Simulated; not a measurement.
# CH7GeNO, SMILES OC[NH][GeH3]: vertical energies of changing the electron count

With the program through its Python package.

Typed at the interpreter:
```pycon
>>> import dft as az
>>> def total_energy(molecule, charge=0, unpaired=0):
...     calc = (
...         molecule.calculation()
...         .basis(gaussian="def2-SVPD")
...         .correlation("mp2")
...     )
...     if charge:
...         calc = calc.charge(charge)
...     if unpaired:
...         calc = calc.spin("collinear", total=unpaired)
...     return calc.run(threads=1).report["free_energy_ev"]
...
>>> molecule = (
...     az.Crystal.molecule()
...     .atom("O", (-1.2786, 1.6227, -0.9237))
...     .atom("C", (-0.4653, 0.9212, -0.1251))
...     .atom("N", (-0.4804, -0.4613, -0.5949))
...     .atom("Ge", (0.7723, -1.4423, 0.5148))
...     .atom("H", (-1.2979, 2.5899, -0.606))
...     .atom("H", (0.5638, 1.374, -0.1809))
...     .atom("H", (-0.7958, 0.9693, 0.9325))
...     .atom("H", (0.0071, -0.4645, -1.5471))
...     .atom("H", (0.1757, -1.4067, 2.0183))
...     .atom("H", (2.1241, -0.8404, 0.4926))
...     .atom("H", (0.7405, -2.9189, 0.0399))
... )
>>> # delta-SCF style differences, no relaxation
>>> parent = total_energy(molecule, 0, 0)

>>> cation = total_energy(molecule, 1, 1)
>>> print(f"E(N)   = {parent:.5f} eV")
E(N)   = -61143.37968 eV
>>> print(f"E(N-1) = {cation:.5f} eV  (1 unpaired)")
E(N-1) = -61133.79400 eV  (1 unpaired)
>>> print(f"vertical ionisation energy {cation - parent:.3f} eV")
vertical ionisation energy 9.586 eV
>>> anion = total_energy(molecule, -1, 1)
>>> print(f"E(N+1) = {anion:.5f} eV  (1 unpaired)")
E(N+1) = -61141.66264 eV  (1 unpaired)
>>> print(f"vertical electron affinity {parent - anion:.3f} eV" + ("" if anion < parent else " (unbound in this basis)"))
vertical electron affinity -1.717 eV (unbound in this basis)
>>> print(f"fundamental gap IP - EA = {cation + anion - 2 * parent:.3f} eV")
fundamental gap IP - EA = 11.303 eV
```

At this unrelaxed geometry removing an electron costs 9.59 eV and an added one is unbound in this basis (by 1.72 eV).

What to keep in mind:
- Total energies depend on the basis set; only differences at equal settings carry meaning.
- The geometry is a force-field or estimated start, not a minimum of this method, and the basis set is short of its limit. All parts are taken at fixed geometry, without zero-point energy. At an unrelaxed start these energies can be a whole eV from those at the minimum, and a small affinity can change sign.
- A negative electron affinity means that the anion is unbound here; its size hangs on the basis and tends to about zero as the basis grows, and so does its part in any gap built on it.
- Finished in 2.3 min on 1 thread of Arm Neoverse V1, with other jobs on the host, peak memory 0.62 GiB.

(Lines on the test bed's own set-up are left out of the output.)
